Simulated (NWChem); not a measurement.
# C3H9N; SMILES CCCN

```xyz
13

C     -0.1250    -1.9173    -0.0037
C      0.5164    -0.5401    -0.0372
C     -0.4906     0.5987     0.0176
N      0.1715     1.8857    -0.0707
H      0.6311    -2.7161    -0.0364
H     -0.7214    -2.0644     0.9114
H     -0.7998    -2.0664    -0.8623
H      1.1253    -0.4154    -0.9480
H      1.2179    -0.4370     0.8111
H     -1.1238     0.4684     0.9241
H     -1.1771     0.5055    -0.8426
H      0.7531     2.0369     0.7524
H     -0.5109     2.6405    -0.0748
```
Atoms are numbered in this order, from 1.

All runs: NWChem. Pople sets run with spherical d functions. The geometry was optimised at PBE0/def2-SVP.

Task: Order these by “dipole (D)”, lowest first: B3LYP/def2-SVPD; B3LYP/6-31G*; B3LYP/STO-3G; B3LYP/3-21G.

Result: B3LYP/def2-SVPD (1.22), B3LYP/6-31G* (1.30), B3LYP/STO-3G (1.37), B3LYP/3-21G (1.43)
